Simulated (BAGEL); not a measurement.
# CASSCF(9,8)/pcseg-1 (density fitting with svp-jkfit, 4 states averaged) run of AlBrF (SMILES [F][Al][Br]), part 2 of 2

BAGEL 1.2.2.

### Step 3. The distorted shape

File calc.json:

```json
{ "bagel" : [

{
  "title" : "molecule",
  "basis" : "pcseg-1.json",
  "df_basis" : "svp-jkfit",
  "geometry" : [
    { "atom" : "F", "xyz" : [    -2.12496868,     1.90801489,    -0.85756716 ] },
    { "atom" : "Al", "xyz" : [    -0.82157544,    -0.83093525,    -0.52820302 ] },
    { "atom" : "Br", "xyz" : [     2.83748236,    -1.16810397,     1.46117403 ] }
  ]
},

{ "title" : "hf", "charge" : 1 },

{ "title" : "casscf", "nstate" : 4, "nact" : 8, "nclosed" : 24, "nspin" : 1, "maxiter" : 200, "natocc" : true },

{ "title" : "print", "file" : "orbitals.molden", "orbitals" : true }

]}
```

The basis set pcseg-1 is read from a file made from the Basis Set Exchange's data (not shown).

Command:

```console
$ BAGEL_NUM_THREADS=1 BAGEL calc.json > calc.out
```

Output:

```text
* using 1 threads per process

  ===============================================================
  ===============================================================

  *** Geometry ***

  { "atom" : "F", "xyz" : [     -2.124969,      1.908015,     -0.857567 ] },
  { "atom" : "Al", "xyz" : [     -0.821575,     -0.830935,     -0.528203 ] },
  { "atom" : "Br", "xyz" : [      2.837482,     -1.168104,      1.461174 ] },

  Number of auxiliary basis functions:      471

  Since a DF basis is specified, we compute 2- and 3-index integrals:
    o Being stored without compression. Storage requirement is 0.013 GB

  Number of basis functions:       59
  Number of electrons      :       57

    * METHOD: MOLECULE                             0.18

  *** RHF ***

  === Nuclear Repulsion ===
   197.3795586755

      * DIIS with orbital gradients will be used.

  === RHF iteration (pcseg-1.json) ===
      0      -2913.01862225          0.02317421           0.05
      1      -2913.10128477          0.01797502           0.05
      2      -2913.18258302          0.00104667           0.05
      3      -2913.18342073          0.00036943           0.05
      4      -2913.18355404          0.00013663           0.06
      5      -2913.18358988          0.00005819           0.05
      6      -2913.18359770          0.00002094           0.05
      7      -2913.18359870          0.00000567           0.05
      8      -2913.18359875          0.00000245           0.05
      9      -2913.18359875          0.00000112           0.05
     10      -2913.18359876          0.00000033           0.05
     11      -2913.18359876          0.00000011           0.05
     12      -2913.18359876          0.00000005           0.05
     13      -2913.18359876          0.00000002           0.05
     14      -2913.18359876          0.00000001           0.05
    * SCF iteration converged.

    * Permanent dipole moment:
           (    1.867935,     1.605025,     1.272943) a.u.

    * METHOD: HF                                   0.93

  ---------------------------
      CASSCF calculation
  ---------------------------

    * nstate   :      4
    * nclosed  :     24
    * nact     :      8
    * nvirt    :     27
  === CASSCF iteration (pcseg-1.json) ===

    * Using the second-order algorithm

      0  0     -2913.49791871     1.01e-02      0.14
      0  1     -2913.36541033     0.00e+00      0.14
      0  2     -2913.28107299     0.00e+00      0.14
      0  3     -2913.26802149     0.00e+00      0.14

      1  0     -2913.50914526     4.04e-03      0.35
      1  1     -2913.37887974     0.00e+00      0.35
      1  2     -2913.33328865     0.00e+00      0.35
      1  3     -2913.32933795     0.00e+00      0.35

      2  0     -2913.51758271     5.96e-04      0.32
      2  1     -2913.38274603     0.00e+00      0.32
      2  2     -2913.34711628     0.00e+00      0.32
      2  3     -2913.34343633     0.00e+00      0.32

      3  0     -2913.52176787     2.79e-04      0.32
      3  1     -2913.38666405     0.00e+00      0.32
      3  2     -2913.34791914     0.00e+00      0.32
      3  3     -2913.34523815     0.00e+00      0.32

      4  0     -2913.52364762     2.11e-04      0.34
      4  1     -2913.38938808     0.00e+00      0.34
      4  2     -2913.34771845     0.00e+00      0.34
      4  3     -2913.34633918     0.00e+00      0.34

      5  0     -2913.52451889     1.72e-04      0.35
      5  1     -2913.39105617     0.00e+00      0.35
      5  2     -2913.34782086     0.00e+00      0.35
      5  3     -2913.34747957     0.00e+00      0.35

      6  0     -2913.52505057     2.00e-04      0.32
      6  1     -2913.39246021     0.00e+00      0.32
      6  2     -2913.34979909     0.00e+00      0.32
      6  3     -2913.34897693     0.00e+00      0.32

      7  0     -2913.52594837     2.08e-04      0.32
      7  1     -2913.39463943     0.00e+00      0.32
      7  2     -2913.35407962     0.00e+00      0.32
      7  3     -2913.35135038     0.00e+00      0.32

      8  0     -2913.52543786     1.26e-04      0.32
      8  1     -2913.39530639     0.00e+00      0.32
      8  2     -2913.35555432     0.00e+00      0.32
      8  3     -2913.35256622     0.00e+00      0.32

      9  0     -2913.52472371     8.12e-05      0.34
      9  1     -2913.39557691     0.00e+00      0.34
      9  2     -2913.35607005     0.00e+00      0.34
      9  3     -2913.35314689     0.00e+00      0.34

     10  0     -2913.52415866     5.53e-05      0.32
     10  1     -2913.39574132     0.00e+00      0.32
     10  2     -2913.35639900     0.00e+00      0.32
     10  3     -2913.35351761     0.00e+00      0.32

     11  0     -2913.52374646     3.78e-05      0.33
     11  1     -2913.39583859     0.00e+00      0.33
     11  2     -2913.35661605     0.00e+00      0.33
     11  3     -2913.35375662     0.00e+00      0.33

     12  0     -2913.52345850     2.57e-05      0.33
     12  1     -2913.39589590     0.00e+00      0.33
     12  2     -2913.35675968     0.00e+00      0.33
     12  3     -2913.35390952     0.00e+00      0.33

     13  0     -2913.52326182     1.75e-05      0.33
     13  1     -2913.39593032     0.00e+00      0.33
     13  2     -2913.35685499     0.00e+00      0.33
     13  3     -2913.35400712     0.00e+00      0.33

     14  0     -2913.52312885     1.19e-05      0.32
     14  1     -2913.39595149     0.00e+00      0.32
     14  2     -2913.35691856     0.00e+00      0.32
     14  3     -2913.35406970     0.00e+00      0.32

     15  0     -2913.52303922     8.16e-06      0.32
     15  1     -2913.39596479     0.00e+00      0.32
     15  2     -2913.35696119     0.00e+00      0.32
     15  3     -2913.35411017     0.00e+00      0.32

     16  0     -2913.52297875     5.60e-06      0.32
     16  1     -2913.39597330     0.00e+00      0.32
     16  2     -2913.35698996     0.00e+00      0.32
     16  3     -2913.35413659     0.00e+00      0.32

     17  0     -2913.52293784     3.85e-06      0.32
     17  1     -2913.39597881     0.00e+00      0.32
     17  2     -2913.35700947     0.00e+00      0.32
     17  3     -2913.35415404     0.00e+00      0.32

     18  0     -2913.52291005     2.66e-06      0.32
     18  1     -2913.39598242     0.00e+00      0.32
     18  2     -2913.35702278     0.00e+00      0.32
     18  3     -2913.35416567     0.00e+00      0.32

     19  0     -2913.52289111     1.85e-06      0.32
     19  1     -2913.39598480     0.00e+00      0.32
     19  2     -2913.35703188     0.00e+00      0.32
     19  3     -2913.35417349     0.00e+00      0.32

     20  0     -2913.52287815     1.29e-06      0.34
     20  1     -2913.39598639     0.00e+00      0.34
     20  2     -2913.35703813     0.00e+00      0.34
     20  3     -2913.35417880     0.00e+00      0.34

     21  0     -2913.52286926     8.98e-07      0.33
     21  1     -2913.39598744     0.00e+00      0.33
     21  2     -2913.35704244     0.00e+00      0.33
     21  3     -2913.35418241     0.00e+00      0.33

     22  0     -2913.52286314     6.29e-07      0.32
     22  1     -2913.39598815     0.00e+00      0.32
     22  2     -2913.35704541     0.00e+00      0.32
     22  3     -2913.35418490     0.00e+00      0.32

     23  0     -2913.52285891     4.42e-07      0.33
     23  1     -2913.39598863     0.00e+00      0.33
     23  2     -2913.35704747     0.00e+00      0.33
     23  3     -2913.35418661     0.00e+00      0.33

     24  0     -2913.52285599     3.11e-07      0.33
     24  1     -2913.39598895     0.00e+00      0.33
     24  2     -2913.35704890     0.00e+00      0.33
     24  3     -2913.35418779     0.00e+00      0.33

     25  0     -2913.52285397     2.20e-07      0.33
     25  1     -2913.39598916     0.00e+00      0.33
     25  2     -2913.35704989     0.00e+00      0.33
     25  3     -2913.35418861     0.00e+00      0.33

     26  0     -2913.52285257     1.56e-07      0.32
     26  1     -2913.39598931     0.00e+00      0.32
     26  2     -2913.35705058     0.00e+00      0.32
     26  3     -2913.35418918     0.00e+00      0.32

     27  0     -2913.52285159     1.11e-07      0.33
     27  1     -2913.39598941     0.00e+00      0.33
     27  2     -2913.35705106     0.00e+00      0.33
     27  3     -2913.35418958     0.00e+00      0.33

     28  0     -2913.52285091     7.88e-08      0.32
     28  1     -2913.39598947     0.00e+00      0.32
     28  2     -2913.35705140     0.00e+00      0.32
     28  3     -2913.35418986     0.00e+00      0.32

     29  0     -2913.52285043     5.63e-08      0.33
     29  1     -2913.39598952     0.00e+00      0.33
     29  2     -2913.35705163     0.00e+00      0.33
     29  3     -2913.35419006     0.00e+00      0.33

     30  0     -2913.52285010     4.03e-08      0.33
     30  1     -2913.39598955     0.00e+00      0.33
     30  2     -2913.35705180     0.00e+00      0.33
     30  3     -2913.35419019     0.00e+00      0.33

     31  0     -2913.52284987     2.89e-08      0.34
     31  1     -2913.39598957     0.00e+00      0.34
     31  2     -2913.35705191     0.00e+00      0.34
     31  3     -2913.35419029     0.00e+00      0.34

     32  0     -2913.52284971     2.07e-08      0.31
     32  1     -2913.39598958     0.00e+00      0.31
     32  2     -2913.35705199     0.00e+00      0.31
     32  3     -2913.35419036     0.00e+00      0.31

     33  0     -2913.52284959     1.49e-08      0.32
     33  1     -2913.39598959     0.00e+00      0.32
     33  2     -2913.35705205     0.00e+00      0.32
     33  3     -2913.35419041     0.00e+00      0.32

     34  0     -2913.52284951     1.08e-08      0.31
     34  1     -2913.39598960     0.00e+00      0.31
     34  2     -2913.35705209     0.00e+00      0.31
     34  3     -2913.35419044     0.00e+00      0.31

     35  0     -2913.52284945     7.78e-09      0.31
     35  1     -2913.39598960     0.00e+00      0.31
     35  2     -2913.35705212     0.00e+00      0.31
     35  3     -2913.35419046     0.00e+00      0.31

    * Second-order optimization converged. *

     guess   0:   closed 1111....             open ....1...
     guess   1:   closed 1111....             open .....1..
     guess   2:   closed 111.1...             open ...1....
     guess   3:   closed 11.11...             open ..1.....

  === FCI iteration ===

      0  0     -2913.48142429     3.59e-03      0.00
      0  1     -2913.35559354     3.54e-03      0.00
      0  2     -2913.31129524     3.43e-03      0.00
      0  3     -2913.30926158     3.52e-03      0.00

      1  0     -2913.52061354     9.08e-04      0.00
      1  1     -2913.39334453     9.45e-04      0.00
      1  2     -2913.35186379     1.25e-03      0.00
      1  3     -2913.34937934     1.20e-03      0.00

      2  0     -2913.52267241     2.29e-04      0.00
      2  1     -2913.39567368     2.98e-04      0.00
      2  2     -2913.35636688     4.79e-04      0.00
      2  3     -2913.35365360     4.33e-04      0.00

      3  0     -2913.52283398     8.01e-05      0.00
      3  1     -2913.39594560     1.22e-04      0.00
      3  2     -2913.35698436     1.64e-04      0.00
      3  3     -2913.35415871     1.19e-04      0.00

      4  0     -2913.52284844     2.21e-05      0.00
      4  1     -2913.39598604     3.51e-05      0.00
      4  2     -2913.35704676     4.79e-05      0.00
      4  3     -2913.35418691     2.81e-05      0.00

      5  0     -2913.52284939     5.96e-06      0.00
      5  1     -2913.39598910     1.12e-05      0.00
      5  2     -2913.35705159     1.26e-05      0.00
      5  3     -2913.35418940     1.24e-05      0.00

      6  0     -2913.52284945     1.27e-06      0.00
      6  1     -2913.39598954     4.74e-06      0.00
      6  2     -2913.35705205     4.36e-06      0.00
      6  3     -2913.35419023     8.23e-06      0.00

      7  0     -2913.52284945     3.26e-07      0.00
      7  1     -2913.39598960     1.46e-06      0.00
      7  2     -2913.35705211     1.83e-06      0.00
      7  3     -2913.35419044     3.19e-06      0.00

      8  0     -2913.52284945     7.42e-08      0.00
      8  1     -2913.39598960     3.76e-07      0.00
      8  2     -2913.35705212     6.59e-07      0.00
      8  3     -2913.35419046     9.10e-07      0.00

      9  0     -2913.52284945     1.56e-08      0.01
      9  1     -2913.39598960     9.34e-08      0.00
      9  2     -2913.35705212     2.04e-07      0.00
      9  3     -2913.35419046     2.45e-07      0.00

     10  0     -2913.52284945     3.15e-09      0.01
     10  1     -2913.39598960     2.26e-08      0.00
     10  2     -2913.35705212     4.79e-08      0.00
     10  3     -2913.35419046     6.55e-08      0.00

     11  0     -2913.52284945     6.39e-10      0.01
     11  1     -2913.39598960     4.65e-09      0.00
     11  2     -2913.35705212     1.14e-08      0.00
     11  3     -2913.35419046     1.39e-08      0.00

     12  0     -2913.52284945     1.27e-10      0.01
     12  1     -2913.39598960     9.31e-10      0.00
     12  2     -2913.35705212     2.79e-09      0.00
     12  3     -2913.35419046     2.90e-09      0.00

     13  0 *   -2913.52284945     2.25e-11      0.01
     13  1     -2913.39598960     1.86e-10      0.00
     13  2     -2913.35705212     6.78e-10      0.00
     13  3     -2913.35419046     6.33e-10      0.00

     14  0 *   -2913.52284945     2.11e-11      0.00
     14  1 *   -2913.39598960     3.60e-11      0.00
     14  2     -2913.35705212     1.55e-10      0.00
     14  3     -2913.35419046     1.37e-10      0.00

     15  0 *   -2913.52284945     2.10e-11      0.00
     15  1 *   -2913.39598960     1.75e-11      0.00
     15  2 *   -2913.35705212     3.53e-11      0.00
     15  3 *   -2913.35419046     2.87e-11      0.00

     * ci vector, state   0, <S^2> = 0.7500
       2222a...    -0.9753932361
       2222..a.     0.0901628075
       22b2aa..     0.0842568138
       2.22a.2.    -0.0505487781

     * ci vector, state   1, <S^2> = 0.7500
       2222.a..     0.9535756059
       22a22...    -0.1892701765
       2a22ab..     0.1053687110
       2b22aa..    -0.0876689138
       2.222a..    -0.0695141684

     * ci vector, state   2, <S^2> = 0.7500
       222a2...     0.9569290323
       222a.2..    -0.2091571652
       22b2aa..    -0.0669094180
       2a2ab2..     0.0600697184
       2b2aa2..    -0.0598891483

     * ci vector, state   3, <S^2> = 0.7500
       22a22...    -0.9404680213
       22a2.2..     0.2070900823
       2222.a..    -0.1912508505
       22.22a..    -0.0560399044
       2b22aa..     0.0543600355
       2aa2b2..    -0.0534661055
       2ba2a2..     0.0517493433

    * METHOD: CASSCF                              11.74

    * METHOD: PRINT                                0.01

  ===============================================================
```

Wall time 13 s (1 thread of Intel Xeon Platinum 8488C (Sapphire Rapids), shared host); peak memory 0.14 GiB.

The roots found:

| excited state | energy (eV) |
| --- | --- |
| 1 | 3.452 |
| 2 | 4.512 |
| 3 | 4.589 |

### Step 4. Results

The summary covers parts 1 to 2.

At CASSCF(9,8)/pcseg-1 (density fitting with svp-jkfit, 4 states averaged):

| quantity | value |
| --- | --- |
| first shape: energy of the lowest of 4 roots | -2913.52552 Eh |
| first shape: lowest excitation energy within this active space | 3.44 eV |
| distorted shape: energy of the lowest of 4 roots | -2913.52285 Eh |
| distorted shape: lowest excitation energy within this active space | 3.45 eV |
| energy change with the atoms displaced | 0.073 eV |

**Reading.** With the atoms displaced the energy rises by 0.07 eV (1.7 kcal/mol). The first shape isn't relaxed at this level, so the change isn't measured from a minimum. The orbitals (first shape) are averaged over several states, so each root lies above its own optimum (it can stand above Hartree-Fock), and forces and dipoles share that bias. The orbitals (distorted shape) are averaged over several states, so each root lies above its own optimum (it can stand above Hartree-Fock), and forces and dipoles share that bias.
